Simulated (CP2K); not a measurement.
# SeF (Selenium monofluoride): UHF/STO-3G

Aim: the energy change on altering one bond length of SeF (Selenium monofluoride) at UHF/STO-3G, from 2 runs. 

The results are computed with CP2K 2026.2.

### 1 Starting point

SeF: 2 atoms, total charge 0, spin state doublet. SMILES: `F[Se]`. The shape is that of a PBE0-D4/def2-TZVP optimisation.

Bond lengths: F1–Se2 1.737 Å.

### 2 A single-point energy at UHF/STO-3G

File gas.inp:

```
&GLOBAL
 PROJECT gas
 RUN_TYPE ENERGY
 PRINT_LEVEL MEDIUM
&END
&FORCE_EVAL
 METHOD QS
 &DFT
  BASIS_SET_FILE_NAME ./sto_3g.basis
  POTENTIAL_FILE_NAME POTENTIAL
  MULTIPLICITY 2
  SPIN_POLARIZED T
  ! Quickstep
  &QS
   METHOD GAPW
   EPS_DEFAULT 1.0E-10
  &END
  &MGRID
   CUTOFF 280
   REL_CUTOFF 50
   NGRIDS 4
  &END
  &POISSON
   PERIODIC NONE
   POISSON_SOLVER MULTIPOLE
  &END
  &SCF
   SCF_GUESS ATOMIC
   EPS_SCF 1.0E-06
   MAX_SCF 60
   ADDED_MOS 3
   &DIAGONALIZATION
    ALGORITHM STANDARD
   &END
   &MIXING
    METHOD DIRECT_P_MIXING
    ALPHA 0.4
   &END
  &END
  ! functional
  &XC
   &XC_FUNCTIONAL NONE
   &END
   ! exact exchange
   &HF
    FRACTION 1
    &SCREENING
     EPS_SCHWARZ 1.0E-10
    &END
    &MEMORY
     MAX_MEMORY 1050
    &END
   &END
  &END
  &PRINT
   &MOMENTS
    PERIODIC F
    REFERENCE COM
    MAX_MOMENT 1
   &END
   &MO ON
    ENERGIES T
    OCCUPATION_NUMBERS T
    NDIGITS 6
    &EACH
     QS_SCF 0
    &END
    ADD_LAST NUMERIC
   &END
   &LOWDIN ON
   &END
   &HIRSHFELD OFF
   &END
  &END
 &END
 &SUBSYS
  &CELL
   ABC 7 7 8.7
   PERIODIC NONE
  &END
  &COORD
   F      0.000000     0.000000     0.035070
   Se     0.000000     0.000000     1.772540
  &END
  &TOPOLOGY
   &CENTER_COORDINATES
   &END
  &END
  &KIND F
   BASIS_SET STO-3G
   POTENTIAL ALL
   LEBEDEV_GRID 194
   RADIAL_GRID 100
  &END
  &KIND Se
   BASIS_SET STO-3G
   POTENTIAL ALL
   LEBEDEV_GRID 194
   RADIAL_GRID 100
  &END
 &END
&END
```

On the command line:

```sh
$ OMP_NUM_THREADS=1 cp2k.psmp -i gas.inp -o gas.out
```

The log of the run:

```text
CP2K| version string:                                       CP2K version 2026.2
[...]
 GLOBAL| Method name                                                        CP2K
[...]
 GLOBAL| Run type                                                         ENERGY
[...]
 *** WARNING in qs_environment.F:2191 :: More ADDED_MOs requested for beta ***
 *** spin than available.                                                  ***
 *** WARNING in qs_environment.F:2210 :: More added MOs requested than     ***
 *** available. The full set of unoccupied MOs will be used. Use           ***
 *** 'ADDED_MOS -1' to always use all available MOs and to get rid of this ***
[...]
 DFT| Spin unrestricted (spin-polarized) Kohn-Sham calculation               UKS
 DFT| Multiplicity                                                             2
[...]
 DFT| Charge                                                                   0
[...]
 QS| Method:                                                                GAPW
[...]
 QS| Density cutoff [a.u.]:                                                140.0
[...]
 QS| Relative density cutoff [a.u.]:                                        25.0
[...]
                             - Atoms:                                          2
[...]
                             - Spherical basis functions:                     23
[...]
 Number of electrons:                                                         22
[...]
     1 P_Mix/Diag. 0.40E+00    0.6     0.47951406     -2471.2849492832 -2.47E+03
[...]
    18 DIIS/Diag.  0.52E-06    0.2     0.00000064     -2471.5321950501 -2.36E-11
  *** SCF run converged in    18 steps ***
[...]
  Overlap energy of the core charge distribution:               0.00000030448056
  Self energy of the core charge distribution:               -743.97825103892205
  Core Hamiltonian energy:                                  -1915.40829423708510
  Hartree energy:                                              53.82835897681984
  Exchange-correlation energy:                                  0.00000000000000
  Hartree-Fock Exchange energy:                               -96.82593057263995
[...]
  Ideal and single determinant S**2 :                    0.750000       0.758656
[...]
                     Mulliken Population Analysis
 #  Atom  Element  Kind  Atomic population (alpha,beta) Net charge  Spin moment
       1     F        1         4.577445     4.610812    -0.188257    -0.033367
       2     Se       2        17.422555    16.389188     0.188257     1.033367
 # Total charge and spin       22.000000    21.000000     0.000000     1.000000
[...]
  Dipole moment [Debye]
    X= -0.6336065E-10 Y= -0.6332275E-10 Z=  0.2762740E+00  Total=      0.2762740
 ENERGY| Total FORCE_EVAL ( QS ) energy [hartree]          -2471.532195050149312
[...]
```

Run time: 3.9 s. Hardware: 1 thread of Arm Neoverse V2, shared host; peak memory 0.31 GiB.

### 3 The distorted shape

File calc.inp:

```
&GLOBAL
  PROJECT_NAME calc
  RUN_TYPE ENERGY
  PRINT_LEVEL MEDIUM
&END GLOBAL
&FORCE_EVAL
  METHOD QS
  &DFT
    BASIS_SET_FILE_NAME ./sto_3g.basis
    POTENTIAL_FILE_NAME POTENTIAL
    MULTIPLICITY 2
    UKS T
    &QS
      METHOD GAPW
      EPS_DEFAULT 1.0E-10
    &END QS
    &MGRID
      CUTOFF 280
      REL_CUTOFF 50
      NGRIDS 4
    &END MGRID
    &POISSON
      PERIODIC NONE
      POISSON_SOLVER MULTIPOLE
    &END POISSON
    &SCF
      SCF_GUESS ATOMIC
      EPS_SCF 1.0E-06
      MAX_SCF 60
      ADDED_MOS 3
      &DIAGONALIZATION
        ALGORITHM STANDARD
      &END DIAGONALIZATION
      &MIXING
        METHOD DIRECT_P_MIXING
        ALPHA 0.4
      &END MIXING
    &END SCF
    &XC
      &XC_FUNCTIONAL NONE
      &END XC_FUNCTIONAL
      &HF
        FRACTION 1
        &SCREENING
          EPS_SCHWARZ 1.0E-10
        &END SCREENING
        &MEMORY
          MAX_MEMORY 1050
        &END MEMORY
      &END HF
    &END XC
    &PRINT
      &MOMENTS
        PERIODIC F
        REFERENCE COM
        MAX_MOMENT 1
      &END MOMENTS
      &MO ON
        ENERGIES T
        OCCUPATION_NUMBERS T
        NDIGITS 6
        &EACH
          QS_SCF 0
        &END EACH
        ADD_LAST NUMERIC
      &END MO
      &LOWDIN ON
      &END LOWDIN
      &HIRSHFELD OFF
      &END HIRSHFELD
      &MO_MOLDEN ON
        NDIGITS 8
      &END MO_MOLDEN
    &END PRINT
  &END DFT
  &SUBSYS
    &CELL
      ABC 7 7 9
      PERIODIC NONE
    &END CELL
    &COORD
      F      3.500000     3.500000     3.500950
      Se     3.500000     3.500000     5.499050
    &END COORD
    &KIND F
      BASIS_SET STO-3G
      POTENTIAL ALL
      LEBEDEV_GRID 194
      RADIAL_GRID 100
    &END KIND
    &KIND Se
      BASIS_SET STO-3G
      POTENTIAL ALL
      LEBEDEV_GRID 194
      RADIAL_GRID 100
    &END KIND
  &END SUBSYS
&END FORCE_EVAL
```

On the command line:

```sh
$ OMP_NUM_THREADS=1 cp2k.psmp calc.inp > calc.out
```

The log of the run:

```text
CP2K| version string:                                       CP2K version 2026.2
[...]
 GLOBAL| Method name                                                        CP2K
[...]
 GLOBAL| Run type                                                         ENERGY
[...]
 *** WARNING in qs_environment.F:2191 :: More ADDED_MOs requested for beta ***
 *** spin than available.                                                  ***
 *** WARNING in qs_environment.F:2210 :: More added MOs requested than     ***
 *** available. The full set of unoccupied MOs will be used. Use           ***
 *** 'ADDED_MOS -1' to always use all available MOs and to get rid of this ***
[...]
 DFT| Spin unrestricted (spin-polarized) Kohn-Sham calculation               UKS
 DFT| Multiplicity                                                             2
[...]
 DFT| Charge                                                                   0
[...]
 QS| Method:                                                                GAPW
[...]
 QS| Density cutoff [a.u.]:                                                140.0
[...]
 QS| Relative density cutoff [a.u.]:                                        25.0
[...]
                             - Atoms:                                          2
[...]
                             - Spherical basis functions:                     23
[...]
 Number of electrons:                                                         22
[...]
     1 P_Mix/Diag. 0.40E+00    0.6     0.51486274     -2471.0326094384 -2.47E+03
[...]
    20 DIIS/Diag.  0.11E-04    0.2     0.00000035     -2471.5011154523  5.55E-11
  *** SCF run converged in    20 steps ***
[...]
  Overlap energy of the core charge distribution:               0.00000000081747
  Self energy of the core charge distribution:               -743.97825103892205
  Core Hamiltonian energy:                                  -1915.62014366593439
  Hartree energy:                                              53.94042925977794
  Exchange-correlation energy:                                  0.00000000000000
  Hartree-Fock Exchange energy:                               -96.74194652585739
[...]
  Ideal and single determinant S**2 :                    0.750000       0.768746
[...]
                     Mulliken Population Analysis
 #  Atom  Element  Kind  Atomic population (alpha,beta) Net charge  Spin moment
       1     F        1         4.630954     4.490075    -0.121029     0.140879
       2     Se       2        17.369046    16.509925     0.121029     0.859121
 # Total charge and spin       22.000000    21.000000    -0.000000     1.000000
[...]
  Dipole moment [Debye]
    X= -0.6224229E-12 Y= -0.5548635E-12 Z=  0.3766227E+00  Total=      0.3766227
 ENERGY| Total FORCE_EVAL ( QS ) energy [hartree]          -2471.501115452256272
[...]
```

Wall time 4.2 s (1 thread of Arm Neoverse V2, shared host); peak memory 0.32 GiB.

### 4 Summary of results

At UHF/STO-3G:

| quantity | value |
| --- | --- |
| first shape: total energy | -2471.53220 Eh |
| first shape: dipole moment | 0.28 D |
| first shape: HOMO energy (highest over α and β) | -6.74 eV |
| first shape: LUMO energy (lowest over α and β) | 3.54 eV |
| first shape: ⟨S²⟩ | 0.759 |
| distorted shape: total energy | -2471.50112 Eh |
| distorted shape: dipole moment | 0.38 D |
| distorted shape: HOMO energy (highest over α and β) | -7.14 eV |
| distorted shape: LUMO energy (lowest over α and β) | 3.31 eV |
| distorted shape: ⟨S²⟩ | 0.769 |
| energy change with the F1–Se2 bond stretched from 1.737 to 1.998 Å | 0.846 eV |

What this shows: With the F1–Se2 bond stretched from 1.737 to 1.998 Å the energy rises by 0.85 eV (81.6 kJ/mol). The first shape isn't relaxed at this level, so the change isn't measured from a minimum. The minimal basis adds a large error of its own.
